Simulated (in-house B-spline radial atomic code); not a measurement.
**At⁷⁴⁺: symmetry-violating constants of one valence electron**

Aim: for At⁷⁴⁺, one electron outside the core [He] 2s2 2p6, the dipole amplitudes that the weak charge of the nucleus induces, the enhancement of an electron EDM and the field-shift constants, at three levels.

Program: an in-house B-spline radial atomic code, version 1. Level of theory: Dirac-Hartree-Fock, RPA and Brueckner orbitals, sums over states, B-spline basis. These are calculated values, not measurements, unless marked.

## (1) The system

```
element     : astatine (Z = 85)
charge      : +74
closed core : [He] 2s2 2p6
nucleus     : mass number 210, rms radius 5.539 fm
```

## (2) The run

Settings:

```ini
basis_form = 2
Z = 85
core_configuration = [He] 2s2 2p6
rms_radius = 5.539118752509976
mass_number = 210
speed_of_light = 137.035999084
box_radius = 0.933
lmax = 6
intervals = 52
virtual_cutoff = 14450.0
```

Started as:

```console
$ python run_mb.py task.json out
```

task.json holds these settings.

From the run's result record (rounded, not every field):

```text
status: converged
levels_used [hartree]:
  3s1/2: [-367.9742, -368.0112]
  4s1/2: [-199.3598, -199.3724]
  5s1/2: [-124.5383, -124.5442]
  3p1/2: [-360.5785, -360.6277]
  4p1/2: [-196.3198, -196.3365]
  5p1/2: [-123.0257, -123.0335]
  3p3/2: [-333.5728, -333.6113]
  4p3/2: [-185.2643, -185.2782]
  5p3/2: [-117.4061, -117.4128]
  3d3/2: [-325.288, -325.3367]
  4d3/2: [-182.1137, -182.1279]
  5d3/2: [-115.9049, -115.9114]
  3d5/2: [-319.2613, -319.3015]
  4d5/2: [-179.5179, -179.5295]
  5d5/2: [-114.5517, -114.5571]
lowest_core_excitation [hartree]: 405.859
```

Run time: 6.7 s. Hardware: 1 thread of Intel Xeon Platinum 8259CL at 2.50GHz (Skylake/Cascade Lake), shared host; peak memory 0.17 GiB.

Valence levels (eV):

| state | DHF | Brueckner | shift |
| --- | --- | --- | --- |
| 3s1/2 | -10013.1 | -10014.1 | -1.01 |
| 4s1/2 | -5424.86 | -5425.20 | -0.343 |
| 5s1/2 | -3388.86 | -3389.02 | -0.161 |
| 3p1/2 | -9811.84 | -9813.18 | -1.34 |
| 4p1/2 | -5342.14 | -5342.59 | -0.452 |
| 5p1/2 | -3347.70 | -3347.91 | -0.213 |
| 3p3/2 | -9076.98 | -9078.03 | -1.05 |
| 4p3/2 | -5041.30 | -5041.68 | -0.376 |
| 5p3/2 | -3194.78 | -3194.97 | -0.183 |

## (3) Parity-violating amplitudes

In the record:

```text
pnc:
  - ["4s1/2", "3s1/2", 0.024232, 0.024422, 0.024453]
  - ["3d3/2", "3s1/2", 0.11649, 0.11793, 0.11817]
  - ["4p1/2", "3p1/2", 0.023779, 0.024098, 0.024159]
  - ["3p3/2", "3p1/2", 0.14049, 0.14213, 0.14242]
  - ["5s1/2", "3s1/2", 0.010571, 0.010605, 0.010616]
```

Size of E1 per unit weak charge (10⁻¹¹ e bohr):

| pair of states | DHF | RPA | Brueckner + RPA |
| --- | --- | --- | --- |
| 4s1/2 – 3s1/2 | 0.02423 | 0.02442 | 0.02445 |
| 3d3/2 – 3s1/2 | 0.1165 | 0.1179 | 0.1182 |
| 4p1/2 – 3p1/2 | 0.02378 | 0.02410 | 0.02416 |
| 3p3/2 – 3p1/2 | 0.1405 | 0.1421 | 0.1424 |
| 5s1/2 – 3s1/2 | 0.01057 | 0.01060 | 0.01062 |

## (4) Electron EDM and scalar-pseudoscalar coupling

The record's fields for this part:

```text
edm:
  - ["3s1/2", 290.53, 293.89, 294.51, -1.7599, -1.7804, -1.7842]
  - ["4s1/2", 559.22, 567.44, 568.38, -3.4039, -3.4538, -3.4595]
  - ["3p1/2", -297.4, -300.81, -301.44, 1.8018, 1.8226, 1.8264]
  - ["4p1/2", -568.54, -576.89, -577.83, 3.4608, 3.5116, 3.5173]
```

Enhancement factor of the electron EDM:

| state | DHF | RPA | Brueckner + RPA |
| --- | --- | --- | --- |
| 3s1/2 | 290.5 | 293.9 | 294.5 |
| 4s1/2 | 559.2 | 567.4 | 568.4 |
| 3p1/2 | -297.4 | -300.8 | -301.4 |
| 4p1/2 | -568.5 | -576.9 | -577.8 |

## (5) Field shifts

In the record:

```text
field_shift [state, GHz/fm^2 (three levels)]:
  - ["3s1/2", 24416.0, 24170.0, 24182.0]
  - ["4s1/2", 9902.5, 9793.1, 9796.5]
  - ["3p1/2", 2487.6, 1757.5, 1758.7]
  - ["4p1/2", 1059.2, 776.14, 776.51]
  - ["3p3/2", 0.062074, -497.24, -497.45]
  - ["4p3/2", 0.027666, -200.96, -201.01]
  - ["3d3/2", 0.00050925, -330.77, -330.89]
  - ["4d3/2", 0.00030696, -125.03, -125.05]
  - ["3d5/2", -1.769e-06, -278.53, -278.61]
  - ["4d5/2", -9.7864e-07, -107.24, -107.25]
```

Field-shift constants (GHz/fm²):

| state | DHF | RPA | Brueckner + RPA |
| --- | --- | --- | --- |
| 3s1/2 | 24416 | 24170 | 24182 |
| 4s1/2 | 9902 | 9793 | 9796 |
| 3p1/2 | 2488 | 1758 | 1759 |
| 4p1/2 | 1059 | 776.1 | 776.5 |
| 3p3/2 | 0.06207 | -497.2 | -497.4 |
| 4p3/2 | 0.02767 | -201.0 | -201.0 |
| 3d3/2 | 0.0005093 | -330.8 | -330.9 |
| 4d3/2 | 0.0003070 | -125.0 | -125.0 |

## (6) Results

```
                               quantity                   value
E1 (4s1/2 – 3s1/2) per unit weak charge  0.02445 × 10⁻¹¹ e bohr
                 EDM enhancement, 3s1/2                   294.5
 atomic EDM per C_SP and nucleon, 3s1/2     -1.784 × 10⁻²⁰ e cm
                     field shift, 3s1/2           24182 GHz/fm²
```

In words: For 4s1/2 – 3s1/2 core polarisation (RPA) moves the amplitude by +0.78 % and the Brueckner orbitals by a further +0.13 %. The EDM enhancement of 3s1/2 is 295, so in that state the EDM exceeds the electron's own. These effects come from s and p1/2 electrons at the nucleus and grow steeply with Z. 3p3/2 has no density at the nucleus, so its DHF field shift is near zero; the RPA value, -497 GHz/fm², comes from the core's response and has the opposite sign to that of the s states. Breit, QED, the neutron skin and higher orders are left out.
